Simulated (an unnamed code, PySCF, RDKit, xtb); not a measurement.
# SiNH4ClOF+: from the formula to a structure, part 2 of 2

Given the formula SiNH4ClOF+ (charge +1) and nothing else, which arrangement of the atoms is the most stable in the gas at 1000 K, and what are its properties?

xtb, the unnamed code and PySCF; isolated molecules. The steps go on from the part before.

## 11. c141a at CCSD(T)/def2-SVP

input.yaml

```yaml
basis:
  gaussian: {orbitals: def2-SVP}
crystal:
  periodic: [false, false, false]
  atoms:
    - symbol: Cl
      position_ang: [0.563609, 1.871868, -0.505074]
    - symbol: F
      position_ang: [-1.267068, 0.117188, 1.138385]
    - symbol: N
      position_ang: [-2.256895, 2.661757, 0.512065]
    - symbol: O
      position_ang: [-2.067202, 0.472640, -1.189066]
    - symbol: Si
      position_ang: [-1.242973, 1.391328, 0.186448]
    - symbol: H
      position_ang: [-3.135917, 2.564494, 1.018021]
    - symbol: H
      position_ang: [-1.936572, 3.627259, 0.468750]
    - symbol: H
      position_ang: [-2.447060, 0.899712, -1.980301]
    - symbol: H
      position_ang: [-1.952148, -0.489158, -1.322697]
total_charge: 1
correlation: {method: ccsd_t, frozen_orbitals: {Si: 5, H: 0, O: 1, Cl: 5, F: 1, "N": 1}}
```

On the command line:

```sh
$ dft run input.yaml --threads 1 --pin off --max-ram 2610MiB --events-out events.jsonl --progress --plain --runs-dir runs
```

What it wrote, cut to the lines that bear on the results:

```text
Warning: RAYON_NUM_THREADS=1 ignored (pool sized by the plan → 1); use --threads N
Functional definition: HF
  name "HF"
[...]
929 factors; integrals over basis functions are off by at most 1.4e-3 eV
[...]
mean field -26640.43130153 eV, -979.0177927983 hartree, gradient 1.6e-6 eV, S^2 0.000000; 0 other end points of the search recorded, 0 dependent functions left out
13 core orbitals not correlated: weight in the atoms' cores, before any rotation towards them, 1.000 or more for the frozen orbitals, at most 0.000 for the correlated occupied ones
reference -26640.43130153 eV, -979.0177927983 hartree; 16, 16 occupied and 69, 69 virtual orbitals, 929 factors
second order -20.88472256 eV of doubles, -0.00000000 eV of singles
cycle   1  -21.29336904 eV  change   -4.1e-1 eV  update   8.9e-2
[...]
cycle   9  -21.79263415 eV  change   -3.6e-6 eV  update   1.3e-5
perturbative correction -0.44453594 eV, -0.0163363946 hartree
Total energy: -26662.66847162 eV, -979.8349937262 hartree
```

It took 7.5 s on 1 thread of Intel Xeon 6975P-C (Granite Rapids), shared host.

## 12. The ranking

Energies in kcal/mol from c693a; G adds the thermal terms to the CCSD(T)/def2-SVP + MP2/def2-TZVPP - MP2/def2-SVP energy. The columns left of the relaxed level are at the tight-binding geometries.

```tsv
label	SMILES	spin	GFN2-xTB	HF/STO-3G	r2SCAN-D4/def2-SVP	r2SCAN-D4/def2-SVP, relaxed	HF/def2-SVP	MP2/def2-SVP	CCSD(T)/def2-SVP + MP2/def2-TZVPP - MP2/def2-SVP	G	share at equilibrium	T1
c693a	[NH3+][Si@](O)(F)Cl	singlet	0.0	0.0	0.0	0.0	0.0	0.0	0.0	0.0	100.0 %	0.011
c141a	N[Si@]([OH2+])(F)Cl	singlet	20.2	14.2	25.0	22.9	22.4	23.3	24.7	22.9	< 0.1 %	0.010
```

Lowest found: c693a, `[NH3+][Si@](O)(F)Cl`, a singlet of point group C1. Bond lengths: Cl1–Si5 1.997 Å, F2–Si5 1.590 Å, N3–Si5 1.876 Å, O4–Si5 1.604 Å, N3–H6 1.030 Å, N3–H7 1.031 Å, N3–H8 1.032 Å, O4–H9 0.968 Å. Some angles: Cl1–Si5–F2 112.3°, Cl1–Si5–N3 106.9°, Cl1–Si5–O4 119.4°, F2–Si5–N3 100.1°, F2–Si5–O4 116.1°, N3–Si5–O4 98.5°, Si5–N3–H6 113.1°, Si5–N3–H7 112.3°, Si5–N3–H8 110.0°, Si5–O4–H9 127.3°.

```xyz
9

Cl   -3.3482    3.0005    0.7215
F    -1.4853    2.8108   -1.6063
N    -0.7846    1.2566    0.4399
O    -2.8164    0.5112   -1.0747
Si   -2.2461    1.9109   -0.5382
H    -1.0371    0.9593    1.3934
H    -0.0295    1.9525    0.5285
H    -0.3846    0.4314   -0.0331
H    -3.6473    0.3589   -1.5475
```

## 13. Density, orbitals and dipole (PBE0/def2-TZVPD)

input.yaml

```yaml
crystal:
  periodic: [false, false, false]
  atoms:
    - {symbol: Cl, position_ang: [-3.348203, 3.000487, 0.721464]}
    - {symbol: F, position_ang: [-1.485334, 2.810757, -1.606343]}
    - {symbol: N, position_ang: [-0.784636, 1.256643, 0.439865]}
    - {symbol: O, position_ang: [-2.816382, 0.511166, -1.074742]}
    - {symbol: Si, position_ang: [-2.246092, 1.910919, -0.538163]}
    - {symbol: H, position_ang: [-1.037093, 0.959279, 1.393394]}
    - {symbol: H, position_ang: [-0.029512, 1.952524, 0.528484]}
    - {symbol: H, position_ang: [-0.384591, 0.431379, -0.033095]}
    - {symbol: H, position_ang: [-3.647280, 0.358879, -1.547541]}
basis:
  gaussian:
    orbitals: def2-TZVPD
total_charge: 1
magnetization:
  spin_polarized: false
hamiltonian:
  xc: pbe0
output: {forces: true, orbitals: {seedname: orbitals}}
```

On the command line:

```sh
$ dft run input.yaml --threads 1 --pin off --max-ram 2610MiB --events-out events.jsonl --progress --plain --runs-dir runs
```

What it wrote, cut to the lines that bear on the results:

```text
Warning: RAYON_NUM_THREADS=1 ignored (pool sized by the plan → 1); use --threads N
Functional definition: PBE0
  name "PBE0"
[...]
1368 factors; their error is unknown
[...]
mean field -26707.64603793 eV, -981.4878888013 hartree, gradient 4.6e-5 eV, S^2 0.000000; 0 other end points of the search recorded, 0 dependent functions left out
[...]
reference -26707.64608540 eV, -981.4878905456 hartree; 29, 29 occupied and 213, 213 virtual orbitals, 1368 factors
Total energy: -26707.64608540 eV, -981.4878905456 hartree
Atom 0 at    -3.348203     3.000487     0.721464 Å, force     0.212056    -0.226410    -0.293484 eV/Å
Atom 1 at    -1.485334     2.810757    -1.606343 Å, force    -0.558129    -0.638242     0.716971 eV/Å
Atom 2 at    -0.784636     1.256643     0.439865 Å, force     0.120679    -0.086676     0.035121 eV/Å
Atom 3 at    -2.816382     0.511166    -1.074742 Å, force     0.002403     0.536706     0.067379 eV/Å
Atom 4 at    -2.246092     1.910919    -0.538163 Å, force     0.326686     0.120515    -0.465068 eV/Å
Atom 5 at    -1.037093     0.959279     1.393394 Å, force     0.019021     0.104641    -0.303901 eV/Å
Atom 6 at    -0.029512     1.952524     0.528484 Å, force    -0.261413    -0.176925    -0.044698 eV/Å
Atom 7 at    -0.384591     0.431379    -0.033095 Å, force    -0.126288     0.257737     0.120903 eV/Å
Atom 8 at    -3.647280     0.358879    -1.547541 Å, force     0.264985     0.108654     0.166775 eV/Å
Dipole moment:     0.682440    -0.743119     0.450329 e Å
```

Wall time 9.6 s (1 thread of Intel Xeon 6975P-C (Granite Rapids), shared host); peak memory 0.69 GiB.

## 14. Frequencies after a tight-binding relaxation (GFN2-xTB)

start.xyz

```xyz
9
c693a
Cl    -3.348203     3.000487     0.721464
F     -1.485334     2.810757    -1.606343
N     -0.784636     1.256643     0.439865
O     -2.816382     0.511166    -1.074742
Si    -2.246092     1.910919    -0.538163
H     -1.037093     0.959279     1.393394
H     -0.029512     1.952524     0.528484
H     -0.384591     0.431379    -0.033095
H     -3.647280     0.358879    -1.547541
```

On the command line:

```sh
$ xtb start.xyz --gfn 2 --ohess tight --chrg 1
```

What it wrote, cut to the lines that bear on the results:

```text
* xtb version 6.7.1
[...]
          :  # basis functions                  36          :
[...]
          :  # electrons                        32          :
[...]
          :  Hamiltonian                  GFN2-xTB          :
[...]
          :  net charge                          1          :
          :  unpaired electrons                  0          :
[...]
   *** convergence criteria satisfied after 14 iterations ***
[...]
   *** GEOMETRY OPTIMIZATION CONVERGED AFTER 19 ITERATIONS ***
[...]
   *** convergence criteria satisfied after 3 iterations ***
[...]
         ::                     SUMMARY                     ::
         :::::::::::::::::::::::::::::::::::::::::::::::::::::
         :: total energy             -19.764488729584 Eh    ::
         :: gradient norm              0.000218093759 Eh/a0 ::
         :: HOMO-LUMO gap              7.144884459144 eV    ::
         ::.................................................::
         :: SCC energy               -19.881587556797 Eh    ::
         :: -> isotropic ES            0.142902225635 Eh    ::
         :: -> anisotropic ES         -0.003888028655 Eh    ::
         :: -> anisotropic XC         -0.004541462750 Eh    ::
         :: -> dispersion             -0.005022892663 Eh    ::
         :: repulsion energy           0.117098827213 Eh    ::
         :: add. restraining           0.000000000000 Eh    ::
         :: total charge               1.000000000000 e     ::
         :::::::::::::::::::::::::::::::::::::::::::::::::::::
[...]
        16        2.0000           -0.6249317             -17.0053 (HOMO)
        17                         -0.3623615              -9.8604 (LUMO)
[...]
molecular dipole:
                 x           y           z       tot (Debye)
 q only:       -3.280       2.278       0.220
   full:       -3.386       2.470       0.502      10.730
molecular quadrupole (traceless):
[...]
          | TOTAL ENERGY              -19.764488729627 Eh   |
          | TOTAL ENTHALPY            -19.700527468712 Eh   |
          | TOTAL FREE ENERGY         -19.741382487288 Eh   |
          | GRADIENT NORM               0.000217982447 Eh/α |
[...]
```

## 15. Electronic excitations (TD-B3LYP/def2-SVPD)

An in-house driver calls PySCF's response routines at TD-B3LYP/def2-SVPD; it has no typed input.

What it wrote:

```text
coarse grid: 8968 points
cycle   1  E = -981.2396598407  dE =  8.718e-01  |g| = 8.612e-01  |ddm| = 4.337e+00
cycle   2  E = -980.9871243685  dE =  2.525e-01  |g| = 1.465e+00  |ddm| = 2.330e+00
cycle   3  E = -981.3820767869  dE = -3.950e-01  |g| = 9.823e-02  |ddm| = 1.404e+00
cycle   4  E = -981.3837083033  dE = -1.632e-03  |g| = 5.699e-02  |ddm| = 1.982e-01
cycle   5  E = -981.3844221461  dE = -7.138e-04  |g| = 1.054e-02  |ddm| = 6.813e-02
cycle   6  E = -981.3844379566  dE = -1.581e-05  |g| = 4.699e-03  |ddm| = 1.329e-02
cycle   7  E = -981.3844419046  dE = -3.948e-06  |g| = 6.678e-04  |ddm| = 4.709e-03
final grid: 78968 points
cycle   8  E = -981.4949597084  dE = -2.192e-05  |g| = 5.010e-03  |ddm| = 4.762e-02
cycle   9  E = -981.4949542069  dE =  5.502e-06  |g| = 7.317e-03  |ddm| = 1.072e-02
cycle  10  E = -981.4949648398  dE = -1.063e-05  |g| = 4.179e-04  |ddm| = 6.272e-03
cycle  11  E = -981.4949648641  dE = -2.425e-08  |g| = 2.159e-04  |ddm| = 5.507e-04
cycle  12  E = -981.4949648718  dE = -7.691e-09  |g| = 3.593e-05  |ddm| = 1.817e-04
cycle  13  E = -981.4949648721  dE = -2.744e-10  |g| = 8.709e-06  |ddm| = 5.344e-05
converged SCF energy = -981.4949648721

Static polarisability (au): isotropic 44.866, principal 40.244 43.787 50.566

Singlet excitations
state   eV       nm        f      main configurations
  1   7.7570    159.8   0.01476   H->L 0.94
  2   8.0314    154.4   0.03894   H-1->L 0.95
  3   8.5068    145.7   0.00131   H->L+1 0.91
  4   8.8093    140.7   0.03326   H-2->L 0.82, H-1->L+1 0.09
  5   8.9425    138.6   0.01681   H-1->L+1 0.73, H-2->L 0.10
  6   9.2782    133.6   0.05347   H-3->L 0.55, H->L+3 0.19, H->L+2 0.17
  7   9.3124    133.1   0.02524   H->L+2 0.61, H-3->L 0.30
  8   9.5510    129.8   0.00242   H-1->L+2 0.43, H->L+3 0.24, H-2->L+1 0.16

Triplet excitations (Tamm-Dancoff, eV): 7.4235 7.6632 8.3346
```

The roots found:

```tsv
excited state	energy (eV)	strength
1	7.757	0.0148
2	8.031	0.0389
3	8.507	0.0013
4	8.809	0.0333
5	8.943	0.0168
6	9.278	0.0535
7	9.312	0.0252
8	9.551	0.0024
```

## 16. NMR shieldings (GIAO PBE0/pcSseg-1)

An in-house driver calls PySCF's response routines at GIAO PBE0/pcSseg-1; it has no typed input.

What it wrote:

```text
coarse grid: 8968 points
cycle   1  E = -981.1173608500  dE =  8.917e-01  |g| = 8.495e-01  |ddm| = 2.717e+00
cycle   2  E = -980.9624633991  dE =  1.549e-01  |g| = 1.298e+00  |ddm| = 1.382e+00
cycle   3  E = -981.2496885301  dE = -2.872e-01  |g| = 7.482e-02  |ddm| = 8.320e-01
cycle   4  E = -981.2505745865  dE = -8.861e-04  |g| = 4.339e-02  |ddm| = 1.011e-01
cycle   5  E = -981.2509575055  dE = -3.829e-04  |g| = 6.922e-03  |ddm| = 3.811e-02
cycle   6  E = -981.2509627048  dE = -5.199e-06  |g| = 4.103e-03  |ddm| = 5.943e-03
cycle   7  E = -981.2509652804  dE = -2.576e-06  |g| = 4.953e-04  |ddm| = 2.417e-03
final grid: 78968 points
cycle   8  E = -981.2880119401  dE = -2.530e-05  |g| = 8.110e-03  |ddm| = 1.228e-02
cycle   9  E = -981.2880009530  dE =  1.099e-05  |g| = 1.112e-02  |ddm| = 1.010e-02
cycle  10  E = -981.2880233010  dE = -2.235e-05  |g| = 8.710e-04  |ddm| = 6.046e-03
cycle  11  E = -981.2880234013  dE = -1.003e-07  |g| = 3.081e-04  |ddm| = 6.009e-04
cycle  12  E = -981.2880234180  dE = -1.671e-08  |g| = 5.222e-05  |ddm| = 1.827e-04
cycle  13  E = -981.2880234184  dE = -3.795e-10  |g| = 2.359e-05  |ddm| = 4.676e-05
converged SCF energy = -981.2880234184

GIAO shielding tensors (ppm)
atom      isotropic    diamagn.    paramagn.     s11        s22        s33       span
  0 Cl     868.830    1144.263    -275.433    774.417    799.335   1032.737    258.320
  1 F      284.653     465.011    -180.358    233.089    251.664    369.206    136.117
  2 N      215.398     324.021    -108.623    205.994    207.903    232.298     26.304
  3 O      257.710     390.689    -132.979    215.852    250.604    306.674     90.822
  4 Si     403.806     875.190    -471.383    332.657    410.196    468.566    135.909
  5 H       27.294      30.785      -3.492     21.137     23.779     36.965     15.828
  6 H       27.178      30.295      -3.117     21.110     23.027     37.398     16.288
  7 H       26.943      35.078      -8.135     20.328     23.090     37.410     17.082
  8 H       26.311      25.250       1.061     18.658     19.679     40.597     21.939
```

Isotropic shieldings, averaged over atoms that the bond graph makes equivalent (absolute, not shifts):

```tsv
atoms	shielding (ppm)
Cl1	868.8
F2	284.7
N3	215.4
O4	257.7
Si5	403.8
H6, H7, H8	27.14
H9	26.31
```

## 17. One electron fewer at the same geometry (PBE0/def2-TZVPD)

Edit input.yaml of step 13 so:

```diff
@@ -15,7 +15,7 @@
     orbitals: def2-TZVPD
-total_charge: 1
+total_charge: 2
 magnetization:
-  spin_polarized: false
+  spin_polarized: true
+  initial_magnetization: 1
 hamiltonian:
-  xc: pbe0
-output: {forces: true, orbitals: {seedname: orbitals}}
+  xc: {name: PBE0}
```

On the command line:

```sh
$ dft run input.yaml --threads 1 --pin off --max-ram 2610MiB --events-out events.jsonl --progress --plain --runs-dir runs
```

What it wrote:

```text
Warning: RAYON_NUM_THREADS=1 ignored (pool sized by the plan → 1); use --threads N
[... 2 set-up lines as earlier in the session ...]
  parameter a = 0.25
  parameter kappa = 0.804
  parameter beta = 0.06672455060314922
  exchange = (1 - a)*pbe_x(kappa = kappa, mu = beta*pi^2/3) + a*exact_x
  correlation = pbe_c(beta = beta)
1368 factors; their error is unknown
mean field evaluation 1: about -26663.2592 eV, gradient 9.2e1 eV
mean field evaluation 2: about -26564.1857 eV, gradient 1.7e2 eV
mean field evaluation 4: about -26684.6011 eV, gradient 3.6e1 eV
mean field evaluation 8: about -26690.5502 eV, gradient 3.8e-1 eV
mean field evaluation 16: about -26690.6010 eV, gradient 3.6e-2 eV
mean field evaluation 32: about -26690.6013 eV, gradient 8.9e-5 eV
mean field -26690.60130208 eV, -980.8615063120 hartree, gradient 1.2e-5 eV, S^2 0.760179; 4 other end points of the search recorded, 0 dependent functions left out
reference -26690.60134188 eV, -980.8615077747 hartree; 29, 28 occupied and 213, 214 virtual orbitals, 1368 factors
Total energy: -26690.60134188 eV, -980.8615077747 hartree
```

Wall time 41 s (1 thread of Intel Xeon 6975P-C (Granite Rapids), shared host); peak memory 1.2 GiB.

Difference from the parent: 17.04 eV.

## 18. One electron more at the same geometry (PBE0/def2-TZVPD)

Edit input.yaml of step 17 so:

```diff
@@ -5,3 +5,3 @@
     - {symbol: F, position_ang: [-1.485334, 2.810757, -1.606343]}
-    - {symbol: N, position_ang: [-0.784636, 1.256643, 0.439865]}
+    - {symbol: "N", position_ang: [-0.784636, 1.256643, 0.439865]}
     - {symbol: O, position_ang: [-2.816382, 0.511166, -1.074742]}
@@ -13,9 +13,5 @@
 basis:
-  gaussian:
-    orbitals: def2-TZVPD
-total_charge: 2
-magnetization:
-  spin_polarized: true
-  initial_magnetization: 1
-hamiltonian:
-  xc: {name: PBE0}
+  gaussian: {orbitals: def2-TZVPD}
+magnetization: {spin_polarized: true, initial_magnetization: 1}
+hamiltonian: {xc: pbe0}
+scf: {lower_state_search: "off"}
```

On the command line:

```sh
$ dft run input.yaml --threads 1 --pin off --max-ram 2610MiB --events-out events.jsonl --progress --plain --runs-dir runs
```

What it wrote, cut to the lines that bear on the results:

```text
Warning: RAYON_NUM_THREADS=1 ignored (pool sized by the plan → 1); use --threads N
[... 2 set-up lines as earlier in the session ...]
[...]
1368 factors; their error is unknown
[...]
mean field -26711.59839410 eV, -981.6331352116 hartree, gradient 9.6e-6 eV, S^2 0.750621; 0 other end points of the search recorded, 0 dependent functions left out
reference -26711.59843477 eV, -981.6331367059 hartree; 30, 29 occupied and 212, 213 virtual orbitals, 1368 factors
Total energy: -26711.59843477 eV, -981.6331367059 hartree
Checks for a lower state left out: stability, starts, cluster_reference, orbital_swaps, neighbouring_geometries, increment
```

It took 9.6 s on 1 thread of Intel Xeon 6975P-C (Granite Rapids), shared host; peak memory 0.73 GiB.

Parent less the species with the added electron: 3.95 eV.

## 19. The triplet at the same geometry (PBE0/def2-TZVPD)

Edit input.yaml of step 18 so:

```diff
@@ -13,5 +13,9 @@
 basis:
-  gaussian: {orbitals: def2-TZVPD}
-magnetization: {spin_polarized: true, initial_magnetization: 1}
-hamiltonian: {xc: pbe0}
-scf: {lower_state_search: "off"}
+  gaussian:
+    orbitals: def2-TZVPD
+magnetization:
+  spin_polarized: true
+  initial_magnetization: 2
+total_charge: 1
+hamiltonian:
+  xc: {name: PBE0}
```

On the command line:

```sh
$ dft run input.yaml --threads 1 --pin off --max-ram 2610MiB --events-out events.jsonl --progress --plain --runs-dir runs
```

What it wrote, cut to the lines that bear on the results:

```text
Warning: RAYON_NUM_THREADS=1 ignored (pool sized by the plan → 1); use --threads N
[... 7 set-up lines as earlier in the session ...]
1368 factors; their error is unknown
mean field evaluation 1: about -26679.0618 eV, gradient 7.8e1 eV
mean field evaluation 2: about -26599.6452 eV, gradient 1.5e2 eV
mean field evaluation 4: about -26692.6964 eV, gradient 3.8e1 eV
mean field evaluation 8: about -26699.8267 eV, gradient 6.0e-1 eV
mean field evaluation 16: about -26699.8889 eV, gradient 6.6e-2 eV
mean field evaluation 32: about -26699.8899 eV, gradient 1.5e-4 eV
mean field -26699.88985308 eV, -981.2028542653 hartree, gradient 8.7e-6 eV, S^2 2.008865; 6 other end points of the search recorded, 0 dependent functions left out
reference -26699.88991002 eV, -981.2028563579 hartree; 30, 28 occupied and 212, 214 virtual orbitals, 1368 factors
Total energy: -26699.88991002 eV, -981.2028563579 hartree
```

Wall time 47 s (1 thread of Intel Xeon 6975P-C (Granite Rapids), shared host); peak memory 1.2 GiB.

It lies 7.76 eV above the singlet.

## 20. Summary of results

The summary covers parts 1 to 2.

| quantity | value |
| --- | --- |
| lowest structure found | [NH3+][Si@](O)(F)Cl, singlet, C1 |
| next finalist | N[Si@]([OH2+])(F)Cl, singlet, 22.9 kcal/mol higher in G |
| share at equilibrium, among the finalists | 100.0 % |
| funnel | 18 starts, 15 minima at GFN2-xTB, 7 screening runs, 3 relaxed, 2 ranked |
| harmonic wavenumbers, lowest and highest (r2SCAN-D4/def2-SVP) | 49 and 3853 cm⁻¹ |
| rotational constants, same geometry | 0.1245, 0.07602, 0.07527 cm⁻¹ |
| HOMO energy (PBE0/def2-TZVPD) | -14.62 eV |
| LUMO energy (PBE0/def2-TZVPD) | -5.35 eV |
| HOMO–LUMO gap (PBE0/def2-TZVPD) | 9.27 eV |
| lowest excitation (TD-B3LYP/def2-SVPD) | 7.76 eV (f = 0.015) |
| strongest of the states computed, same level | 9.28 eV (f = 0.053) |
| lowest triplet excitation, same level, Tamm-Dancoff | 7.42 eV |
| vertical ionisation energy | 17.04 eV |
| vertical recombination energy (electron added) | 3.95 eV |
| vertical triplet less singlet | +7.76 eV |

**Reading.** The search ends on `[NH3+][Si@](O)(F)Cl`. Among the finalists first place is clear (22.9 kcal/mol); structures outside the list aren't covered. GFN2-xTB, HF/STO-3G, r2SCAN-D4/def2-SVP, r2SCAN-D4/def2-SVP, relaxed, HF/def2-SVP and MP2/def2-SVP already put its bonding pattern lowest among the structures in one piece. The search is not exhaustive (a finite list of starts, one conformer a finalist), so a lower isomer can't be ruled out. Patterns outside the rules of the enumeration were met only by chance.
